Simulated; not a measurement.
# PdRuPt3: one candidate of a structure search, part 3 of 4

Aim: relax a trial structure of PdRuPt3 and see where it ends.

DFT PBE, scalar-relativistic, plane waves, PAW.

**4. Coarse relaxation, continued**

The end of the coarse run is made exact in the group found at a tolerance of 0.06 Å and reduced to its primitive cell.

Input file input.yaml:

```yaml
crystal:
  lattice:
    - [3.4587050728, 0.0, 0.0]
    - [0.0, 3.4587050728, 0.0]
    - [0.0, 0.0, 7.5118800529]
  atoms:
    - { symbol: Ru, position: [0.0, 0.0, 0.0] }
    - { symbol: Pd, position: [0.5, 0.5, 0.0] }
    - { symbol: Pt, position: [0.0, 0.0, 0.3236179072] }
    - { symbol: Pt, position: [0.0, 0.0, 0.6763820928] }
    - { symbol: Pt, position: [0.5, 0.5, 0.5] }
basis:
  ecutwfc: 420
kpoints:
  mp_grid: { grid: [6, 6, 2] }
hamiltonian:
  xc: pbe
scf:
  occupations: { method: gaussian, width: 0.1 }
  lower_state_search: "off"
output:
  forces: true
  stress: true
  eigenvalues: true
relax:
  adjacent_minimum: "off"
  f_tol: 0.04
  max_steps: 70
  cell: { stress_tol: 0.4 }
```

Launch:

```sh
$ dft run input.yaml --threads 1 --pin off --max-ram 2560MiB --backend cpu --events-out ev --progress --plain --runs-dir out
```

The program printed:

```text
Warning: RAYON_NUM_THREADS=1 ignored (pool sized by the plan → 1); use --threads N
Engine: dft, x86_64-unknown-linux-gnu
Pseudopotentials: kind: paw
Pseudopotential: Ru, paw, valence charge 16, recommended cutoff 420 eV (normal), Ru.paw
Pseudopotential: Pd, paw, valence charge 18, recommended cutoff 420 eV (normal), Pd.paw
Pseudopotential: Pt, paw, valence charge 18, recommended cutoff 420 eV (normal), Pt.paw
Functional definition: PBE
  parameter kappa = 0.804
  parameter beta = 0.06672455060314922
  exchange = pbe_x(kappa = kappa, mu = beta*pi^2/3)
  correlation = pbe_c(beta = beta)
Crystal: 5 atoms, lattice volume = 89.862 Å³
Basis set: ecut = 420 eV, 1725 PW (Γ), exchange–correlation on 48×48×108 points (8 copies of the dense FFT grid, shifted against one another)
Bands: 53, of which v1, the nominal top of the filled ones, is band 44 counted from 1 (43 counted from 0)
Symmetry: 16 space group operations
Space group: P4/mmm (ITA 123), of the structure as read, at distance tolerance 4.5e-5 Å
k-points: 20 of 72
Non-local potential: Ru, projectors of the file, l = 0: 3, l = 1: 2, l = 2: 2, l = 3: 1
Non-local potential: Pd, projectors of the file, l = 0: 2, l = 1: 2, l = 2: 2, l = 3: 1
Non-local potential: Pt, projectors of the file, l = 0: 3, l = 1: 2, l = 2: 2, l = 3: 1
PAW form: soft (Blöchl's): semilocal exchange-correlation on the pseudo side does not see the compensation charge
PAW one-centre angular grid: Ru, 590 points (default); XC on 64 Gauss nodes
PAW one-centre angular grid: Pd, 590 points (default); XC on 64 Gauss nodes
PAW one-centre angular grid: Pt, 590 points (default); XC on 64 Gauss nodes
Initial density: superposition of atomic densities (neutral atoms: chi_scale 0, normalization atom), corrected by the library's trained network
Initial wavefunctions: pseudopotential atomic-orbital guess
Functional: x = pbe(κ = 0.804, μ = 0.2195149727645171), c = pbe(β = 0.06672455060314922)
SCF iter   1: F=—  HF=-50416.486529 eV  |F-HF|=—  |Δ(HF+E_count)|=         —  Δρ=1.10e-2  dr2=1.18e-1  ethr=1.77e-3  ⟨swp⟩=5.5  Hψ=3691  notcnv=0  defer=9
preconditioner: auto → Kerker (q_TF=auto, 2.719 Å⁻¹)  [metal: Δε(μ)=0.007 eV  Ē_g=6.647 eV  σ=0.100 eV  W_gap=0.04  n_scr=38 (ndim 8)  ℏωp=27.1 eV  f_vac=0.000  D(μ)=7.47/eV (n_scr^D=84)]
SCF iter   2: F=—  HF=-50416.476471 eV  |F-HF|=—  |Δ(HF+E_count)|=   1.01e-2  Δρ=5.54e-3  dr2=3.09e-2  ethr=1.34e-4  ⟨swp⟩=1.0  Hψ=1220  notcnv=0  defer=9
SCF iter   3: F=—  HF=-50416.472761 eV  |F-HF|=—  |Δ(HF+E_count)|=   3.71e-3  Δρ=8.71e-4  dr2=9.92e-4  ethr=3.51e-5  ⟨swp⟩=2.3  Hψ=1357  notcnv=0  defer=9
SCF iter   4: F=—  HF=-50416.472691 eV  |F-HF|=—  |Δ(HF+E_count)|=   6.94e-5  Δρ=2.39e-4  dr2=9.23e-5  ethr=1.13e-6  ⟨swp⟩=2.2  Hψ=1550  notcnv=0  defer=9
SCF iter   5: F=—  HF=-50416.472745 eV  |F-HF|=—  |Δ(HF+E_count)|=   5.32e-5  Δρ=8.99e-5  dr2=1.58e-5  ethr=1.05e-7  ⟨swp⟩=2.2  Hψ=1530  notcnv=0  defer=9
SCF iter   6: F=—  HF=-50416.472743 eV  |F-HF|=—  |Δ(HF+E_count)|=   1.13e-6  Δρ=3.05e-5  dr2=1.12e-6  ethr=1.79e-8  ⟨swp⟩=2.2  Hψ=1416  notcnv=0  defer=9
SCF iter   7: F=-50416.472744 eV  HF=-50416.472744 eV  |F-HF|=5.30e-9  |Δ(HF+E_count)|=   3.43e-8  Δρ=8.30e-6  dr2=6.04e-8  ethr=1.14e-10  ⟨swp⟩=7.3  Hψ=4523  notcnv=0
SCF 1 converged in 7 iterations: F = -50416.472744 eV  dr2 = 6.04e-8
relax step   1: F+E_penalty+E_count = -50416.47274352 eV  Δ(F+E_penalty+E_count) = +0.000e0 eV  max|allowed force component| = 2.486e-1 eV/Å  Δτ_max = 0.0000 Å  P = +0.600 GPa  Ω = 89.862 Å³  (7 SCF iters, dr2 threshold 1.00e-7 eV, accepted)
Crystal: 5 atoms, lattice volume = 90.550 Å³
Basis set: ecut = 420 eV, 1749 PW (Γ), exchange–correlation on 48×48×108 points (8 copies of the dense FFT grid, shifted against one another)
Initial density: handed on by an earlier stage of this run
Initial wavefunctions: those handed on with the density
iter 1 solved again at ethr=1.19e-5 eV; its pass at ethr=3.10e-3 eV (dr2=1.04e-2 eV) is discarded
SCF iter   1: F=—  HF=-50416.473493 eV  |F-HF|=—  |Δ(HF+E_count)|=         —  Δρ=3.52e-3  dr2=1.10e-2  ethr=1.19e-5  ⟨swp⟩=2.0  Hψ=4733  notcnv=0
preconditioner: auto → Kerker (q_TF=auto, 2.715 Å⁻¹)  [metal: Δε(μ)=0.031 eV  Ē_g=6.543 eV  σ=0.100 eV  W_gap=0.17  n_scr=38 (ndim 8)  ℏωp=27.0 eV  f_vac=0.000  D(μ)=7.41/eV (n_scr^D=84)]
SCF iter   2: F=—  HF=-50416.472811 eV  |F-HF|=—  |Δ(HF+E_count)|=   6.81e-4  Δρ=1.84e-3  dr2=2.89e-3  ethr=1.19e-5  ⟨swp⟩=1.0  Hψ=1060  notcnv=0
SCF iter   3: F=—  HF=-50416.472562 eV  |F-HF|=—  |Δ(HF+E_count)|=   2.50e-4  Δρ=2.03e-4  dr2=8.47e-5  ethr=3.28e-6  ⟨swp⟩=1.2  Hψ=1064  notcnv=0
SCF iter   4: F=—  HF=-50416.472607 eV  |F-HF|=—  |Δ(HF+E_count)|=   4.51e-5  Δρ=6.36e-5  dr2=7.31e-6  ethr=9.62e-8  ⟨swp⟩=2.1  Hψ=1369  notcnv=0
SCF iter   5: F=—  HF=-50416.472606 eV  |F-HF|=—  |Δ(HF+E_count)|=   3.50e-7  Δρ=1.90e-5  dr2=9.87e-7  ethr=8.31e-9  ⟨swp⟩=1.4  Hψ=1148  notcnv=0
SCF iter   6: F=-50416.472606 eV  HF=-50416.472606 eV  |F-HF|=3.50e-8  |Δ(HF+E_count)|=   2.05e-8  Δρ=7.25e-6  dr2=6.94e-8  ethr=5.68e-10  ⟨swp⟩=4.3  Hψ=3198  notcnv=0
SCF 2 converged in 6 iterations: F = -50416.472606 eV  dr2 = 6.94e-8
relax step   2: F+E_penalty+E_count = -50416.47260630 eV  Δ(F+E_penalty+E_count) = +1.372e-4 eV  max|allowed force component| = 2.908e-1 eV/Å  Δτ_max = 0.0228 Å  P = -1.009 GPa  Ω = 90.550 Å³  energy of the carried Pulay correction = -3.025e-4 eV  (6 SCF iters, dr2 threshold 5.00e-7 eV, accepted)
Crystal: 5 atoms, lattice volume = 90.010 Å³
Basis set: ecut = 420 eV, 1733 PW (Γ), exchange–correlation on 48×48×108 points (8 copies of the dense FFT grid, shifted against one another)
iter 1 solved again at ethr=7.37e-6 eV; its pass at ethr=3.10e-3 eV (dr2=6.48e-3 eV) is discarded
SCF iter   1: F=—  HF=-50416.478761 eV  |F-HF|=—  |Δ(HF+E_count)|=         —  Δρ=2.14e-3  dr2=6.97e-3  ethr=7.37e-6  ⟨swp⟩=2.1  Hψ=4075  notcnv=0
preconditioner: auto → Kerker (q_TF=auto, 2.718 Å⁻¹)  [metal: Δε(μ)=0.054 eV  Ē_g=6.582 eV  σ=0.100 eV  W_gap=0.28  n_scr=38 (ndim 8)  ℏωp=27.1 eV  f_vac=0.000  D(μ)=7.17/eV (n_scr^D=84)]
SCF iter   2: F=—  HF=-50416.478405 eV  |F-HF|=—  |Δ(HF+E_count)|=   3.56e-4  Δρ=9.95e-4  dr2=1.61e-3  ethr=7.37e-6  ⟨swp⟩=1.0  Hψ=1060  notcnv=0
SCF iter   3: F=—  HF=-50416.478291 eV  |F-HF|=—  |Δ(HF+E_count)|=   1.14e-4  Δρ=1.76e-4  dr2=6.00e-5  ethr=1.83e-6  ⟨swp⟩=1.0  Hψ=1060  notcnv=0
SCF iter   4: F=—  HF=-50416.478338 eV  |F-HF|=—  |Δ(HF+E_count)|=   4.70e-5  Δρ=3.69e-5  dr2=3.34e-6  ethr=6.82e-8  ⟨swp⟩=1.1  Hψ=1062  notcnv=0
iter 5 did not close the SCF: its close was put off for the readings that it lacked (scf_convergence_deferred on its scf_iter line)
SCF iter   5: F=-50416.478338 eV  HF=-50416.478338 eV  |F-HF|=2.38e-7  |Δ(HF+E_count)|=   2.25e-7  Δρ=1.38e-5  dr2=3.34e-7  ethr=3.80e-9  ⟨swp⟩=1.5  Hψ=1107  notcnv=0
SCF iter   6: F=-50416.478338 eV  HF=-50416.478338 eV  |F-HF|=4.89e-8  |Δ(HF+E_count)|=   4.14e-8  Δρ=5.40e-6  dr2=5.94e-8  ethr=3.80e-10  ⟨swp⟩=2.0  Hψ=3834  notcnv=0
SCF 3 converged in 6 iterations: F = -50416.478338 eV  dr2 = 5.94e-8
relax step   3: F+E_penalty+E_count = -50416.47833776 eV  Δ(F+E_penalty+E_count) = -5.731e-3 eV  max|allowed force component| = 4.105e-2 eV/Å  Δτ_max = 0.0110 Å  P = +0.087 GPa  Ω = 90.010 Å³  energy of the carried Pulay correction = -6.530e-5 eV  (6 SCF iters, dr2 threshold 5.00e-7 eV, accepted)
Crystal: 5 atoms, lattice volume = 90.120 Å³
iter 1 solved again at ethr=1.13e-7 eV; its pass at ethr=3.10e-3 eV (dr2=9.92e-5 eV) is discarded
SCF iter   1: F=—  HF=-50416.478311 eV  |F-HF|=—  |Δ(HF+E_count)|=         —  Δρ=4.47e-4  dr2=8.86e-5  ethr=1.13e-7  ⟨swp⟩=2.0  Hψ=3971  notcnv=0
preconditioner: auto → Kerker (q_TF=auto, 2.717 Å⁻¹)  [metal: Δε(μ)=0.053 eV  Ē_g=6.577 eV  σ=0.100 eV  W_gap=0.28  n_scr=38 (ndim 8)  ℏωp=27.1 eV  f_vac=0.000  D(μ)=7.19/eV (n_scr^D=84)]
SCF iter   2: F=—  HF=-50416.478353 eV  |F-HF|=—  |Δ(HF+E_count)|=   4.23e-5  Δρ=2.10e-4  dr2=2.16e-5  ethr=1.01e-7  ⟨swp⟩=1.0  Hψ=1060  notcnv=0
SCF iter   3: F=—  HF=-50416.478350 eV  |F-HF|=—  |Δ(HF+E_count)|=   3.91e-6  Δρ=3.36e-5  dr2=1.15e-6  ethr=2.46e-8  ⟨swp⟩=1.2  Hψ=1065  notcnv=0
iter 4 did not close the SCF: its close was put off for the readings that it lacked (scf_convergence_deferred on its scf_iter line)
SCF iter   4: F=-50416.478349 eV  HF=-50416.478349 eV  |F-HF|=3.56e-8  |Δ(HF+E_count)|=   8.76e-8  Δρ=7.04e-6  dr2=7.21e-8  ethr=1.31e-9  ⟨swp⟩=1.1  Hψ=1061  notcnv=0
iter 5 did not close the SCF: its close was put off for the readings that it lacked (scf_convergence_deferred on its scf_iter line)
SCF iter   5: F=-50416.478349 eV  HF=-50416.478349 eV  |F-HF|=2.15e-9  |Δ(HF+E_count)|=   1.60e-9  Δρ=2.00e-6  dr2=4.92e-9  ethr=8.20e-11  ⟨swp⟩=2.3  Hψ=1751  notcnv=0
SCF iter   6: F=-50416.478349 eV  HF=-50416.478349 eV  |F-HF|=1.16e-10  |Δ(HF+E_count)|=  6.55e-11  Δρ=5.77e-7  dr2=4.28e-10  ethr=5.60e-12  ⟨swp⟩=1.6  Hψ=2992  notcnv=0
SCF 4 converged in 6 iterations: F = -50416.478349 eV  dr2 = 4.28e-10
relax step   4: F+E_penalty+E_count = -50416.47834949 eV  Δ(F+E_penalty+E_count) = -1.173e-5 eV  max|allowed force component| = 1.889e-2 eV/Å  Δτ_max = 0.0027 Å  P = -0.102 GPa  Ω = 90.120 Å³  energy of the carried Pulay correction = -1.135e-4 eV  (6 SCF iters, dr2 threshold 1.05e-7 eV, accepted)
Initial wavefunctions: pseudopotential atomic-orbital guess (no wavefunctions were taken with the density)
iter 1 solved again at ethr=9.47e-8 eV; its pass at ethr=3.10e-3 eV (dr2=8.33e-5 eV) is discarded
SCF iter   1: F=—  HF=-50416.478458 eV  |F-HF|=—  |Δ(HF+E_count)|=         —  Δρ=5.57e-5  dr2=1.54e-7  ethr=9.47e-8  ⟨swp⟩=3.0  Hψ=6342  notcnv=0
SCF iter   2: F=—  HF=-50416.478526 eV  |F-HF|=—  |Δ(HF+E_count)|=   6.83e-5  Δρ=2.80e-5  dr2=3.72e-8  ethr=1.75e-10  ⟨swp⟩=2.1  Hψ=1833  notcnv=0
iter 3 did not close the SCF: its close was put off for the readings that it lacked (scf_convergence_deferred on its scf_iter line)
SCF iter   3: F=-50416.478529 eV  HF=-50416.478529 eV  |F-HF|=1.23e-8  |Δ(HF+E_count)|=   2.76e-6  Δρ=2.24e-6  dr2=1.17e-9  ethr=4.23e-11  ⟨swp⟩=2.0  Hψ=1862  notcnv=0
iter 4 did not close the SCF: its close was put off for the readings that it lacked (scf_convergence_deferred on its scf_iter line)
SCF iter   4: F=-50416.478529 eV  HF=-50416.478529 eV  |F-HF|=1.46e-11  |Δ(HF+E_count)|=   1.28e-8  Δρ=3.28e-7  dr2=6.27e-11  ethr=1.33e-12  ⟨swp⟩=2.2  Hψ=1584  notcnv=0
iter 5 did not close the SCF: its close was put off for the readings that it lacked (scf_convergence_deferred on its scf_iter line)
SCF iter   5: F=-50416.478529 eV  HF=-50416.478529 eV  |F-HF|=7.28e-12  |Δ(HF+E_count)|=  2.91e-11  Δρ=8.92e-8  dr2=1.04e-11  ethr=1.00e-12  ⟨swp⟩=1.0  Hψ=1060  notcnv=0
iter 6 did not close the SCF: its close was put off for the readings that it lacked (scf_convergence_deferred on its scf_iter line)
SCF iter   6: F=-50416.478529 eV  HF=-50416.478529 eV  |F-HF|=7.28e-12  |Δ(HF+E_count)|=  1.46e-11  Δρ=3.61e-8  dr2=3.07e-12  ethr=1.00e-12  ⟨swp⟩=1.0  Hψ=1060  notcnv=0
SCF iter   7: F=-50416.478529 eV  HF=-50416.478529 eV  |F-HF|=1.46e-11  |Δ(HF+E_count)|=  1.46e-11  Δρ=1.06e-8  dr2=1.78e-13  ethr=1.00e-12  ⟨swp⟩=1.1  Hψ=2203  notcnv=0
SCF 5 converged in 7 iterations: F = -50416.478529 eV  dr2 = 1.78e-13
relax step   5: F+E_penalty+E_count = -50416.47852888 eV  Δ(F+E_penalty+E_count) = -1.794e-4 eV  max|allowed force component| = 1.901e-2 eV/Å  Δτ_max = 0.0000 Å  P = -0.105 GPa  Ω = 90.120 Å³  stress off target by 1.15e-1 GPa  SCF on the basis re-selected at this cell (its energy is not comparable with the rows above)  (7 SCF iters)
basis re-selected at this cell: Δ(F+E_penalty+E_count) = -1.794e-4 eV, ΔP = -0.003 GPa vs the last step (what re-selecting the basis moved, of the pressure what is left beyond the Pulay correction that the steps carried, after the strain that the cell walked since its last selection, with what the two solves' SCF thresholds leave and, on support functions, any second-order correction that the steps lacked; it is no measure of the basis error at this ecutwfc). This SCF's stress stands 1.15e-1 GPa from its target on what of the cell is left free (relax.cell.stress_tol is 4.00e-1 GPa) and its largest allowed force component is 1.90e-2 eV/Å (relax.f_tol is 4.00e-2 eV/Å): within both
SCF converged after 7 iterations
Free energy (F): -50416.478529 eV
Harris-Foulkes:  -50416.478529 eV  (|F-HF|=1.46e-11)
Internal energy: -50416.442588 eV  (E = F + TS)
E sigma→0 (E₀):  -50416.460558 eV
Entropy (-TS):   -0.035941 eV (-7.188 meV/atom)
Fermi energy:    17.551566 eV
--- Per-component energies (eV) ---
  E_band       = -1002.639757
  E_kinetic    = 2937.900714
  E_local      = -9321.576239  (includes V_loc(G=0)·N_el)
  E_nonlocal   = 1164.048756
  E_hartree    = 3494.880250
  E_xc         = -1139.671621
  E_vxc        = -1352.523450  (∫ρ·V_xc dr)
  E_paw        = -35574.968662  (= ΣΔE_a)
  E_vpaw       = -1420.250647  (= ΣTr[D̂ρ^β])
  E_aug_tail   = 0.000630  (compensation charges beyond the density's cutoff)
  E_ewald      = -11977.056415
  E_smearing   = -0.035941  (= −TS)
  E_closure    = -0.000000  (closes the sum)
  Σ components = -50416.478529   (vs F -50416.478529, Δ=0.00e0)
--- Forces (eV/Å), atoms counted from 1 ---
  atom   1  Ru     0.00000000     0.00000000     0.00000000
  atom   2  Pd    -0.00000000     0.00000000     0.00000000
  atom   3  Pt     0.00000000     0.00000000    -0.01901386
  atom   4  Pt     0.00000000     0.00000000     0.01901386
  atom   5  Pt     0.00000000     0.00000000     0.00000000
  max |Σ_I F_I| component: 7.10e-30 eV/Å
--- Stress (GPa, compression-positive) ---
       -0.100508       0.000000       0.000000
        0.000000      -0.100508       0.000000
        0.000000       0.000000      -0.114529
  P = ⅓ Tr σ = -0.1052 GPa (-1.052 kbar)
--- Band table (eV; the first three rows and the last of 20) ---
  k-point 0: bands = ["-80.5754", "-80.5314", "-80.5280", "-67.0440", "-55.2002", "-35.0714", "-34.9227", "-34.8436", "-34.8436", "-34.7072", "-34.6236", "-34.6236", "-34.5833", "-34.5833", "-32.9833", "-32.9833", "-32.4455", "-25.3585", "-25.1338", "-25.1338", "9.4875", "11.4718", "11.6619", "11.8602", "12.4246", "12.5312", "13.1609", "13.6471", "13.6471", "13.7109", "13.8180", "14.4300", "14.4300", "14.5809", "14.8773", "14.8773", "15.8369", "15.8452", "16.3671", "16.3671", "16.5151", "16.5830", "17.6780", "17.8188", "18.0785", "18.0785", "18.5746", "20.4622", "23.5097", "23.9461", "23.9461", "26.2459", "28.2903"]
  k-point 1: bands = ["-80.5754", "-80.5314", "-80.5280", "-67.0440", "-55.2002", "-35.0825", "-34.9120", "-34.8436", "-34.8436", "-34.7063", "-34.6237", "-34.6237", "-34.5832", "-34.5832", "-32.9833", "-32.9833", "-32.4456", "-25.3594", "-25.1338", "-25.1338", "9.8428", "11.2302", "11.5003", "11.8625", "12.4627", "12.6993", "12.8677", "13.3667", "13.3667", "13.6433", "13.8070", "14.6599", "14.7491", "14.7491", "15.1767", "15.1767", "15.2057", "15.8560", "16.3061", "16.3061", "16.5449", "16.8984", "17.5697", "17.5697", "17.6675", "18.5519", "18.5709", "20.4614", "22.5442", "25.4454", "25.4454", "26.0485", "26.0485"]
  k-point 2: bands = ["-80.5741", "-80.5326", "-80.5279", "-67.0437", "-55.2005", "-35.0816", "-34.9196", "-34.8318", "-34.8270", "-34.7347", "-34.6233", "-34.6025", "-34.5981", "-34.5947", "-32.9820", "-32.9794", "-32.4450", "-25.3584", "-25.1515", "-25.1427", "9.8765", "11.8305", "12.0040", "12.2000", "12.4641", "12.7519", "12.9787", "13.4244", "13.5508", "13.5944", "13.8051", "14.3481", "14.6583", "14.8081", "14.9837", "15.3089", "15.6059", "15.9803", "16.4557", "16.5971", "16.6329", "16.6604", "17.3660", "17.6241", "18.0138", "18.0155", "18.2011", "19.2909", "21.7749", "24.1982", "25.1026", "25.6227", "26.2979"]
  k-point 19: bands = ["-80.5693", "-80.5362", "-80.5274", "-67.0419", "-55.1983", "-35.0797", "-34.8951", "-34.8850", "-34.8850", "-34.7186", "-34.6392", "-34.6392", "-34.5734", "-34.5734", "-33.0081", "-33.0081", "-32.4420", "-25.3554", "-25.1521", "-25.1521", "11.8844", "12.2676", "12.2676", "12.6373", "12.9331", "13.0346", "13.5341", "13.9474", "13.9474", "14.0796", "14.3014", "14.3014", "14.7738", "15.2696", "15.4354", "15.4354", "15.8693", "16.2578", "16.3703", "16.4682", "16.6628", "17.1288", "17.6072", "17.6072", "18.0629", "20.0776", "20.0776", "20.3097", "20.3097", "20.8067", "22.3405", "22.4959", "24.8434"]
--- Relaxed structure (4 steps of the walk, 4 accepted, 1 SCFs on fresh bases) ---
  F+E_penalty+E_count = -50416.47852888 eV   max|allowed force component| = 1.901e-2 eV/Å   (the final SCF, on the basis selected at the relaxed cell)
  cell:  # Å, volume = 90.1196 Å³
    - [3.451417027344636, 3.717937827130051e-35, 0.0]
    - [3.717937827130051e-35, 3.451417027344636, 0.0]
    - [0.0, 0.0, 7.5652661736286495]
  atoms:
    - { symbol: Ru, position: [3.5237249701256095e-36, 1.0658180465194746e-36, -2.3093066765717438e-20] }
    - { symbol: Pd, position: [0.5, 0.5, -2.3093066765717438e-20] }
    - { symbol: Pt, position: [2.2186416478568657e-36, -3.7194874684659224e-36, 0.32240083934432845] }
    - { symbol: Pt, position: [5.698863840573517e-36, -2.3926527574926976e-37, 0.6775991606556715] }
    - { symbol: Pt, position: [0.5, 0.5, 0.5] }
```

Run time: 47 s. Hardware: 1 thread of Intel Xeon at 2.50GHz (Skylake/Cascade Lake), shared host; peak memory 0.44 GiB.

Relaxation path:

| step | E - E(step 1) (eV/cell) | largest force component (eV/Å) | pressure (GPa) | volume (Å³) |
| --- | --- | --- | --- | --- |
| 1 | 0.0000 | 0.2486 | 0.60 | 89.86 |
| 2 | 0.0001 | 0.2908 | -1.01 | 90.55 |
| 3 | -0.0056 | 0.0411 | 0.09 | 90.01 |
| 4 | -0.0056 | 0.0189 | -0.10 | 90.12 |
| 5 | -0.0058 | 0.0190 | -0.11 | 90.12 |

Step 1 is the start. Step 5 repeats the geometry before it on a plane-wave basis chosen anew for that cell, so its energy need not be comparable with the rows above.

|  | before | after | change |
| --- | --- | --- | --- |
| a (Å) | 3.459 | 3.451 | -0.2 % |
| b (Å) | 3.459 | 3.451 | -0.2 % |
| c (Å) | 7.512 | 7.565 | +0.7 % |
| volume (Å³/atom) | 17.97 | 18.02 | +0.3 % |
| shortest distance (Å) | 2.431 | 2.439 | +0.3 % |
| space group (0.01 Å) | P4/mmm | P4/mmm | same |

The run keeps the 16 symmetry operations of the start, so it could not have lowered the symmetry.

**5. Spin check on a coarse mesh**

Input file input.yaml:

```yaml
crystal:
  lattice:
    - [3.4514170273, 0.0, 0.0]
    - [0.0, 3.4514170273, 0.0]
    - [0.0, 0.0, 7.5652661736]
  atoms:
    - { symbol: Ru, position: [0.0, 0.0, 0.0], spin: 1.0 }
    - { symbol: Pd, position: [0.5, 0.5, 0.0], spin: 1.0 }
    - { symbol: Pt, position: [0.0, 0.0, 0.3224008393] }
    - { symbol: Pt, position: [0.0, 0.0, 0.6775991607] }
    - { symbol: Pt, position: [0.5, 0.5, 0.5] }
basis:
  ecutwfc: 420
kpoints:
  mp_grid: { grid: [6, 6, 2] }
hamiltonian:
  xc: pbe
scf:
  occupations: { method: gaussian, width: 0.1 }
  lower_state_search: "off"
output:
  forces: true
  stress: true
  eigenvalues: true
  populations: true
magnetization:
  spin_polarized: true
```

Launch:

```sh
$ dft run input.yaml --threads 1 --pin off --max-ram 2560MiB --backend cpu --events-out ev --progress --plain --runs-dir out
```

The program printed, shortened:

```text
[...]
SCF converged after 24 iterations
Magnetization: 0.0000 μB (44.0000 up, 44.0000 down)
Absolute magnetization: 0.0000 μB (∫|ρ↑−ρ↓|, with the PAW one-centre terms)
Spin contamination: 0.0000 ħ² per cell (⟨S²⟩ above its minimum at these occupations)
[...]
        0.000000      -0.100570       0.000000
        0.000000       0.000000      -0.114493
  P = ⅓ Tr σ = -0.1052 GPa (-1.052 kbar)
--- Band table (eV; the first three rows and the last of 40) ---
[...]
--- Löwdin populations: 5 sites ---
  site symbol       q [e]    m [muB]
     0     Ru     16.4995     0.0000
     1     Pd     17.1271     0.0000
     2     Pt     17.9032    -0.0000
     3     Pt     17.9032    -0.0000
     4     Pt     17.8644    -0.0000
  spilling = 0.007985 (of n_electrons = 88.000000)
```

It took 40 s on 1 thread of Intel Xeon at 2.50GHz (Skylake/Cascade Lake), shared host; peak memory 0.48 GiB.

Per atom:

```
atom  Löwdin electrons
 Ru1             16.50
 Pd2             17.13
 Pt3             17.90
 Pt4             17.90
 Pt5             17.86
```

The Löwdin counts miss 0.70 of the 88 electrons, which the atomic orbitals do not span, so they are no charges.

The same cell is solved with trial moments on Pd and Ru. The largest site moment that stays is 0.00 μB and the cell's total 0.00 μB. The workflow keeps spin only above 0.25 μB on a site, so the next run goes without spin.

[end of part 3 of 4]
